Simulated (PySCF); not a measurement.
# C2H2BFO2: core binding energies at several levels of theory, part 3 of 4

PySCF 2.14.0. Atoms count from 0. Earlier steps stand in the parts before.

## Step 7: X-ray photoelectron lines: HF, X2C

The job: settings as JSON, then the geometry in Å.

```
{"job": {"kind": "xps", "xc": "HF"}, "charge": 0, "multiplicity": 1}
F     -1.152577    -0.921537     1.743815
C     -0.506086    -0.381952     0.750647
C     -0.644206     0.803736     0.141294
O      0.301826     0.872538    -0.855370
B      0.993194    -0.306459    -0.808781
O      0.487006    -1.105796     0.205311
H     -1.323978     1.634357     0.300857
H      1.896375    -0.615590    -1.525339
```

With the program's defaults for keys left out, this is: delta-SCF UKS HF, pcX-2 on the ionised atom, pcseg-1 elsewhere, spin-free X2C.

Standard output:

```text
ground state, core basis on atom 0 (F), 125 functions
  cycle   1  E = -350.85312040  |g| = 7.84e-01
  cycle   2  E = -350.95574903  |g| = 4.39e-01
  cycle   3  E = -350.98973258  |g| = 7.24e-02
  cycle   4  E = -350.99117191  |g| = 1.90e-02
  cycle   5  E = -350.99127403  |g| = 5.54e-03
  cycle   6  E = -350.99128436  |g| = 2.37e-03
  cycle   7  E = -350.99128649  |g| = 6.34e-04
  cycle   8  E = -350.99128676  |g| = 2.59e-04
  E(ground) = -350.99128676 Eh
hole in F 1s of atom 0
  cycle   1  E = -324.61119517  |g| = 2.56e+00
  cycle   2  E = -325.27410228  |g| = 1.16e+00
  cycle   3  E = -325.49582584  |g| = 9.10e-02
  cycle   4  E = -325.49838495  |g| = 2.92e-02
  cycle   5  E = -325.49879298  |g| = 1.28e-02
  cycle   6  E = -325.49895150  |g| = 5.05e-03
  cycle   7  E = -325.49897465  |g| = 1.78e-03
  cycle   8  E = -325.49897931  |g| = 1.01e-03
  cycle   9  E = -325.49898203  |g| = 8.96e-04
  cycle  10  E = -325.49898471  |g| = 8.61e-04
  cycle  11  E = -325.49898992  |g| = 8.28e-04
  cycle  12  E = -325.49900385  |g| = 7.37e-04
  cycle  13  E = -325.49903746  |g| = 4.69e-04
  cycle  14  E = -325.49904591  |g| = 2.79e-04
  E(ion) = -325.49904591 Eh   <S^2> = 0.7742   hole on atom = 1.000   binding energy = 693.679 eV
ground state, core basis on atom 1 (C), 125 functions
  cycle   1  E = -350.94801278  |g| = 6.76e-02
  cycle   2  E = -350.94852182  |g| = 3.87e-02
  cycle   3  E = -350.94875105  |g| = 4.17e-03
  cycle   4  E = -350.94875741  |g| = 9.48e-04
  cycle   5  E = -350.94875794  |g| = 4.73e-04
  E(ground) = -350.94875794 Eh
hole in C 1s of atom 1
  cycle   1  E = -339.54429312  |g| = 1.50e+00
  cycle   2  E = -339.80858610  |g| = 9.70e-01
  cycle   3  E = -340.09452487  |g| = 1.59e-01
  cycle   4  E = -340.10618274  |g| = 5.07e-02
  cycle   5  E = -340.10821287  |g| = 2.89e-02
  cycle   6  E = -340.10985511  |g| = 2.02e-02
  cycle   7  E = -340.11124948  |g| = 1.59e-02
  cycle   8  E = -340.11242702  |g| = 1.29e-02
  cycle   9  E = -340.11384802  |g| = 8.11e-03
  cycle  10  E = -340.11427815  |g| = 3.05e-03
  cycle  11  E = -340.11431813  |g| = 1.33e-03
  cycle  12  E = -340.11432440  |g| = 5.83e-04
  cycle  13  E = -340.11432507  |g| = 3.09e-04
  E(ion) = -340.11432507 Eh   <S^2> = 1.0200   hole on atom = 1.000   binding energy = 294.820 eV
ground state, core basis on atom 2 (C), 125 functions
  cycle   1  E = -350.94229804  |g| = 3.44e-02
  cycle   2  E = -350.94245793  |g| = 1.01e-02
  cycle   3  E = -350.94247890  |g| = 4.85e-03
  cycle   4  E = -350.94248416  |g| = 8.11e-04
  cycle   5  E = -350.94248440  |g| = 4.18e-04
  E(ground) = -350.94248440 Eh
hole in C 1s of atom 2
  cycle   1  E = -339.63243909  |g| = 1.50e+00
  cycle   2  E = -339.93915182  |g| = 8.81e-01
  cycle   3  E = -340.18519169  |g| = 1.38e-01
  cycle   4  E = -340.19384932  |g| = 4.20e-02
  cycle   5  E = -340.19514918  |g| = 2.28e-02
  cycle   6  E = -340.19611284  |g| = 1.42e-02
  cycle   7  E = -340.19670375  |g| = 9.23e-03
  cycle   8  E = -340.19706556  |g| = 6.17e-03
  cycle   9  E = -340.19727614  |g| = 2.83e-03
  cycle  10  E = -340.19731639  |g| = 1.31e-03
  cycle  11  E = -340.19732184  |g| = 7.15e-04
  cycle  12  E = -340.19732330  |g| = 3.49e-04
  E(ion) = -340.19732330 Eh   <S^2> = 0.8499   hole on atom = 1.000   binding energy = 292.391 eV
ground state, core basis on atom 3 (O), 125 functions
  cycle   1  E = -350.96875035  |g| = 3.89e-02
  cycle   2  E = -350.96890168  |g| = 8.72e-03
  cycle   3  E = -350.96891604  |g| = 5.09e-03
  cycle   4  E = -350.96892060  |g| = 7.78e-04
  cycle   5  E = -350.96892089  |g| = 3.09e-04
  E(ground) = -350.96892089 Eh
hole in O 1s of atom 3
  cycle   1  E = -330.34244008  |g| = 2.20e+00
  cycle   2  E = -330.85340628  |g| = 1.17e+00
  cycle   3  E = -331.14683626  |g| = 1.15e-01
  cycle   4  E = -331.15090479  |g| = 3.17e-02
  cycle   5  E = -331.15140690  |g| = 1.52e-02
  cycle   6  E = -331.15162447  |g| = 6.15e-03
  cycle   7  E = -331.15166725  |g| = 2.19e-03
  cycle   8  E = -331.15167447  |g| = 1.05e-03
  cycle   9  E = -331.15167701  |g| = 7.82e-04
  cycle  10  E = -331.15167916  |g| = 7.03e-04
  cycle  11  E = -331.15168225  |g| = 6.26e-04
  cycle  12  E = -331.15168783  |g| = 4.79e-04
  E(ion) = -331.15168783 Eh   <S^2> = 0.7695   hole on atom = 1.000   binding energy = 539.254 eV
ground state, core basis on atom 4 (B), 125 functions
  cycle   1  E = -350.93511676  |g| = 4.83e-02
  cycle   2  E = -350.93538052  |g| = 2.81e-02
  cycle   3  E = -350.93551631  |g| = 3.98e-03
  cycle   4  E = -350.93551986  |g| = 9.10e-04
  cycle   5  E = -350.93552007  |g| = 3.25e-04
  E(ground) = -350.93552007 Eh
hole in B 1s of atom 4
  cycle   1  E = -343.25949003  |g| = 1.15e+00
  cycle   2  E = -343.49766336  |g| = 5.91e-01
  cycle   3  E = -343.62800084  |g| = 1.62e-01
  cycle   4  E = -343.63929822  |g| = 3.40e-02
  cycle   5  E = -343.64026937  |g| = 1.88e-02
  cycle   6  E = -343.64099521  |g| = 1.55e-02
  cycle   7  E = -343.64192613  |g| = 1.33e-02
  cycle   8  E = -343.64306799  |g| = 1.17e-02
  cycle   9  E = -343.64411392  |g| = 1.00e-02
  cycle  10  E = -343.64551556  |g| = 6.71e-03
  cycle  11  E = -343.64567280  |g| = 3.48e-03
  cycle  12  E = -343.64582198  |g| = 3.06e-03
  cycle  13  E = -343.64583414  |g| = 1.34e-03
  cycle  14  E = -343.64584014  |g| = 5.92e-04
  cycle  15  E = -343.64584125  |g| = 4.69e-04
  E(ion) = -343.64584125 Eh   <S^2> = 1.1059   hole on atom = 1.000   binding energy = 198.362 eV
ground state, core basis on atom 5 (O), 125 functions
  cycle   1  E = -350.96918869  |g| = 3.78e-02
  cycle   2  E = -350.96931890  |g| = 9.28e-03
  cycle   3  E = -350.96933088  |g| = 5.62e-03
  cycle   4  E = -350.96933666  |g| = 5.60e-04
  cycle   5  E = -350.96933681  |g| = 1.98e-04
  E(ground) = -350.96933681 Eh
hole in O 1s of atom 5
  cycle   1  E = -330.32798989  |g| = 2.20e+00
  cycle   2  E = -330.83656671  |g| = 1.17e+00
  cycle   3  E = -331.12999494  |g| = 1.22e-01
  cycle   4  E = -331.13447305  |g| = 3.87e-02
  cycle   5  E = -331.13514156  |g| = 1.54e-02
  cycle   6  E = -331.13537441  |g| = 6.33e-03
  cycle   7  E = -331.13542049  |g| = 2.37e-03
  cycle   8  E = -331.13543004  |g| = 1.36e-03
  cycle   9  E = -331.13543467  |g| = 1.19e-03
  cycle  10  E = -331.13543939  |g| = 1.18e-03
[... 30 cycles left out ...]
  cycle  41  E = -331.13525449  |g| = 1.05e-03
  cycle  42  E = -331.13528816  |g| = 1.00e-03
  cycle  43  E = -331.13533245  |g| = 1.22e-03
  cycle  44  E = -331.13528823  |g| = 1.07e-03
  cycle  45  E = -331.13524464  |g| = 1.11e-03
  cycle  46  E = -331.13527511  |g| = 1.14e-03
  cycle  47  E = -331.13527583  |g| = 1.14e-03
  cycle  48  E = -331.13530099  |g| = 1.29e-03
  cycle  49  E = -331.13528453  |g| = 1.22e-03
  cycle  50  E = -331.13529066  |g| = 1.30e-03
hole again with damping 0.5
  cycle   1  E = -330.32798989  |g| = 2.20e+00
  cycle   2  E = -330.83656671  |g| = 1.17e+00
  cycle   3  E = -331.12104863  |g| = 2.36e-01
  cycle   4  E = -331.13352686  |g| = 6.16e-02
  cycle   5  E = -331.13456399  |g| = 3.07e-02
  cycle   6  E = -331.13514581  |g| = 1.51e-02
  cycle   7  E = -331.13535224  |g| = 7.34e-03
  cycle   8  E = -331.13542303  |g| = 2.22e-03
  cycle   9  E = -331.13542996  |g| = 1.45e-03
  cycle  10  E = -331.13543500  |g| = 1.19e-03
[... 60 cycles left out ...]
  cycle  71  E = -331.13509056  |g| = 2.21e-03
  cycle  72  E = -331.13530276  |g| = 1.02e-03
  cycle  73  E = -331.13512191  |g| = 1.88e-03
  cycle  74  E = -331.13509014  |g| = 2.14e-03
  cycle  75  E = -331.13508118  |g| = 2.22e-03
  cycle  76  E = -331.13504001  |g| = 2.62e-03
  cycle  77  E = -331.13505502  |g| = 2.49e-03
  cycle  78  E = -331.13506624  |g| = 2.40e-03
  cycle  79  E = -331.13444166  |g| = 7.12e-03
  cycle  80  E = -331.13526847  |g| = 8.41e-04
hole again, all orbitals by overlap
  cycle   1  E = -330.32798989  |g| = 2.20e+00
  cycle   2  E = -330.83656671  |g| = 1.17e+00
  cycle   3  E = -331.12104863  |g| = 2.36e-01
  cycle   4  E = -331.13352686  |g| = 6.16e-02
  cycle   5  E = -331.13456399  |g| = 3.07e-02
  cycle   6  E = -331.13514581  |g| = 1.51e-02
  cycle   7  E = -331.13535224  |g| = 7.34e-03
  cycle   8  E = -331.13542303  |g| = 2.22e-03
  cycle   9  E = -331.13542996  |g| = 1.45e-03
  cycle  10  E = -331.13543500  |g| = 1.19e-03
[... 60 cycles left out ...]
  cycle  71  E = -331.13509056  |g| = 2.21e-03
  cycle  72  E = -331.13530276  |g| = 1.02e-03
  cycle  73  E = -331.13512191  |g| = 1.88e-03
  cycle  74  E = -331.13509014  |g| = 2.14e-03
  cycle  75  E = -331.13508118  |g| = 2.22e-03
  cycle  76  E = -331.13504001  |g| = 2.62e-03
  cycle  77  E = -331.13505502  |g| = 2.49e-03
  cycle  78  E = -331.13506624  |g| = 2.40e-03
  cycle  79  E = -331.13444166  |g| = 7.12e-03
  cycle  80  E = -331.13526847  |g| = 8.41e-04
  E(ion) = -331.13526847 Eh   <S^2> = 0.7861   hole on atom = 1.000   binding energy = 539.712 eV
```

It took 40 s on 1 thread of Arm Neoverse V1, shared host; peak memory 0.47 GiB.

**What went wrong.** The run did not converge. Numbers from the part that failed are no properties of the molecule.

## Step 8: Core holes by ΔSCF: SCAN, X2C

Same as in step 7 but for these lines:

```diff
@@ -1,2 +1,2 @@
-{"job": {"kind": "xps", "xc": "HF"}, "charge": 0, "multiplicity": 1}
+{"job": {"kind": "xps", "basis": "pcX-1"}, "charge": 0, "multiplicity": 1}
 F     -1.152577    -0.921537     1.743815
```

Method: delta-SCF UKS SCAN, pcX-1 on the ionised atom, pcseg-1 elsewhere, spin-free X2C.

Standard output:

```text
ground state, core basis on atom 0 (F), 104 functions
  cycle   1  E = -352.52545835  |g| = 7.73e-01
  cycle   2  E = -352.28360984  |g| = 1.38e+00
  cycle   3  E = -352.61942966  |g| = 1.78e-01
  cycle   4  E = -352.62450879  |g| = 8.88e-02
  cycle   5  E = -352.62585938  |g| = 2.69e-02
  cycle   6  E = -352.62601128  |g| = 9.81e-03
  cycle   7  E = -352.62603152  |g| = 2.54e-03
  cycle   8  E = -352.62603315  |g| = 7.50e-04
  cycle   9  E = -352.62603340  |g| = 2.98e-04
  E(ground) = -352.63665831 Eh
hole in F 1s of atom 0
  cycle   1  E = -326.22021783  |g| = 2.57e+00
  cycle   2  E = -325.64479658  |g| = 2.35e+00
  cycle   3  E = -326.66748905  |g| = 9.19e-01
  cycle   4  E = -326.90763896  |g| = 6.37e-01
  cycle   5  E = -327.08371045  |g| = 1.48e-01
  cycle   6  E = -327.08976417  |g| = 8.36e-02
  cycle   7  E = -327.09230695  |g| = 1.51e-02
  cycle   8  E = -327.09238495  |g| = 6.29e-03
  cycle   9  E = -327.09239986  |g| = 2.84e-03
  cycle  10  E = -327.09240364  |g| = 5.58e-04
  cycle  11  E = -327.09240386  |g| = 2.52e-04
  E(ion) = -327.10856259 Eh   <S^2> = 0.7562   hole on atom = 1.000   binding energy = 694.655 eV
ground state, core basis on atom 1 (C), 104 functions
  cycle   1  E = -352.62772046  |g| = 3.34e-02
  cycle   2  E = -352.62728197  |g| = 5.12e-02
  cycle   3  E = -352.62786102  |g| = 1.33e-02
  cycle   4  E = -352.62789955  |g| = 7.09e-03
  cycle   5  E = -352.62790913  |g| = 1.45e-03
  cycle   6  E = -352.62790951  |g| = 3.68e-04
  E(ground) = -352.63670307 Eh
hole in C 1s of atom 1
  cycle   1  E = -341.23034742  |g| = 1.51e+00
  cycle   2  E = -339.82198551  |g| = 2.34e+00
  cycle   3  E = -341.65911704  |g| = 5.66e-01
  cycle   4  E = -341.69844766  |g| = 4.75e-01
  cycle   5  E = -341.78288145  |g| = 1.20e-01
  cycle   6  E = -341.78730564  |g| = 4.55e-02
  cycle   7  E = -341.78809959  |g| = 1.70e-02
  cycle   8  E = -341.78829013  |g| = 7.43e-03
  cycle   9  E = -341.78836702  |g| = 5.17e-03
  cycle  10  E = -341.78840608  |g| = 3.49e-03
  cycle  11  E = -341.78842448  |g| = 1.79e-03
  cycle  12  E = -341.78842774  |g| = 6.10e-04
  cycle  13  E = -341.78842779  |g| = 1.19e-04
  E(ion) = -341.79764351 Eh   <S^2> = 0.8108   hole on atom = 1.000   binding energy = 294.946 eV
ground state, core basis on atom 2 (C), 104 functions
  cycle   1  E = -352.62825510  |g| = 5.01e-02
  cycle   2  E = -352.62651868  |g| = 9.48e-02
  cycle   3  E = -352.62873206  |g| = 1.57e-02
  cycle   4  E = -352.62878181  |g| = 6.53e-03
  cycle   5  E = -352.62878746  |g| = 1.03e-03
  cycle   6  E = -352.62878758  |g| = 4.65e-04
  E(ground) = -352.63774240 Eh
hole in C 1s of atom 2
  cycle   1  E = -341.31626487  |g| = 1.51e+00
  cycle   2  E = -340.14005455  |g| = 2.14e+00
  cycle   3  E = -341.75481278  |g| = 5.42e-01
  cycle   4  E = -341.81713045  |g| = 3.97e-01
  cycle   5  E = -341.87276590  |g| = 1.09e-01
  cycle   6  E = -341.87678083  |g| = 3.85e-02
  cycle   7  E = -341.87728303  |g| = 1.20e-02
  cycle   8  E = -341.87735678  |g| = 4.58e-03
  cycle   9  E = -341.87737860  |g| = 2.49e-03
  cycle  10  E = -341.87738484  |g| = 1.31e-03
  cycle  11  E = -341.87738831  |g| = 7.06e-04
  cycle  12  E = -341.87738858  |g| = 4.60e-04
  E(ion) = -341.88684333 Eh   <S^2> = 0.7816   hole on atom = 1.000   binding energy = 292.547 eV
ground state, core basis on atom 3 (O), 104 functions
  cycle   1  E = -352.63006449  |g| = 3.61e-02
  cycle   2  E = -352.62930593  |g| = 6.15e-02
  cycle   3  E = -352.63024837  |g| = 1.49e-02
  cycle   4  E = -352.63028984  |g| = 7.27e-03
  cycle   5  E = -352.63029926  |g| = 1.79e-03
  cycle   6  E = -352.63029931  |g| = 2.55e-04
  E(ground) = -352.63666078 Eh
hole in O 1s of atom 3
  cycle   1  E = -331.97509973  |g| = 2.22e+00
  cycle   2  E = -331.36513167  |g| = 2.26e+00
  cycle   3  E = -332.58419039  |g| = 6.75e-01
  cycle   4  E = -332.64229886  |g| = 5.42e-01
  cycle   5  E = -332.77620109  |g| = 7.44e-02
  cycle   6  E = -332.77769053  |g| = 4.05e-02
  cycle   7  E = -332.77825808  |g| = 1.43e-02
  cycle   8  E = -332.77833867  |g| = 4.39e-03
  cycle   9  E = -332.77834773  |g| = 2.05e-03
  cycle  10  E = -332.77834994  |g| = 9.73e-04
  cycle  11  E = -332.77835096  |g| = 5.74e-04
  cycle  12  E = -332.77835269  |g| = 3.57e-04
  E(ion) = -332.78656528 Eh   <S^2> = 0.7628   hole on atom = 1.000   binding energy = 540.149 eV
ground state, core basis on atom 4 (B), 104 functions
  cycle   1  E = -352.62755176  |g| = 3.88e-02
  cycle   2  E = -352.62703716  |g| = 6.17e-02
  cycle   3  E = -352.62773911  |g| = 1.19e-02
  cycle   4  E = -352.62775686  |g| = 7.30e-03
  cycle   5  E = -352.62777006  |g| = 1.20e-03
  cycle   6  E = -352.62777150  |g| = 3.31e-04
  E(ground) = -352.63741960 Eh
hole in B 1s of atom 4
  cycle   1  E = -344.96530688  |g| = 1.17e+00
  cycle   2  E = -343.69528177  |g| = 1.82e+00
  cycle   3  E = -345.18837993  |g| = 5.59e-01
  cycle   4  E = -345.34029014  |g| = 2.12e-01
  cycle   5  E = -345.35444145  |g| = 1.27e-01
  cycle   6  E = -345.36068593  |g| = 3.46e-02
  cycle   7  E = -345.36129623  |g| = 2.70e-02
  cycle   8  E = -345.36174568  |g| = 1.07e-02
  cycle   9  E = -345.36195933  |g| = 5.71e-03
  cycle  10  E = -345.36199922  |g| = 4.93e-03
  cycle  11  E = -345.36201139  |g| = 1.82e-03
  cycle  12  E = -345.36201455  |g| = 4.19e-04
  E(ion) = -345.37067640 Eh   <S^2> = 0.8947   hole on atom = 1.000   binding energy = 197.738 eV
ground state, core basis on atom 5 (O), 104 functions
  cycle   1  E = -352.63088438  |g| = 2.61e-02
  cycle   2  E = -352.63076251  |g| = 3.00e-02
  cycle   3  E = -352.63089532  |g| = 1.41e-02
  cycle   4  E = -352.63092916  |g| = 5.31e-03
  cycle   5  E = -352.63093460  |g| = 1.09e-03
  cycle   6  E = -352.63093588  |g| = 1.09e-04
  E(ground) = -352.63703919 Eh
hole in O 1s of atom 5
  cycle   1  E = -331.96331143  |g| = 2.22e+00
  cycle   2  E = -331.25345197  |g| = 2.32e+00
  cycle   3  E = -332.53380744  |g| = 7.35e-01
  cycle   4  E = -332.61582463  |g| = 5.71e-01
  cycle   5  E = -332.76068296  |g| = 1.33e-01
  cycle   6  E = -332.76594065  |g| = 6.06e-02
  cycle   7  E = -332.76709752  |g| = 1.25e-02
  cycle   8  E = -332.76715210  |g| = 5.57e-03
  cycle   9  E = -332.76716370  |g| = 2.63e-03
  cycle  10  E = -332.76716803  |g| = 8.88e-04
  cycle  11  E = -332.76716781  |g| = 4.81e-04
  E(ion) = -332.77398878 Eh   <S^2> = 0.7619   hole on atom = 1.000   binding energy = 540.501 eV
```

Wall time 20 s (1 thread of Arm Neoverse V1, shared host); peak memory 0.47 GiB.

The holes in one table. −ε is the ground-state orbital energy:

| hole | stands for | environment | ΔSCF (eV) | −ε (eV) | ⟨S²⟩ |
| --- | --- | --- | --- | --- | --- |
| F1s on F0 | F0 | vinylic fluorine | 694.65 | 668.0 | 0.756 |
| C1s on C1 | C1 | alkene carbon bearing oxygen bonded to F | 294.95 | 277.8 | 0.811 |
| C1s on C2 | C2 | alkene carbon bearing oxygen | 292.55 | 275.5 | 0.782 |
| O1s on O3 | O3 | oxygen bonded to C, B, in a 5-membered ring | 540.15 | 518.0 | 0.763 |
| B1s on B4 | B4 | boron bonded to 2 O, H, in a 5-membered ring | 197.74 (doubtful) | 181.6 | 0.895 |
| O1s on O5 | O5 | oxygen bonded to C, B, in a 5-membered ring | 540.50 | 518.3 | 0.762 |

Doubtful: the ion did not converge, its hole moved, or its ⟨S²⟩ is well above 0.75.

(Continued in part 4 of 4.)
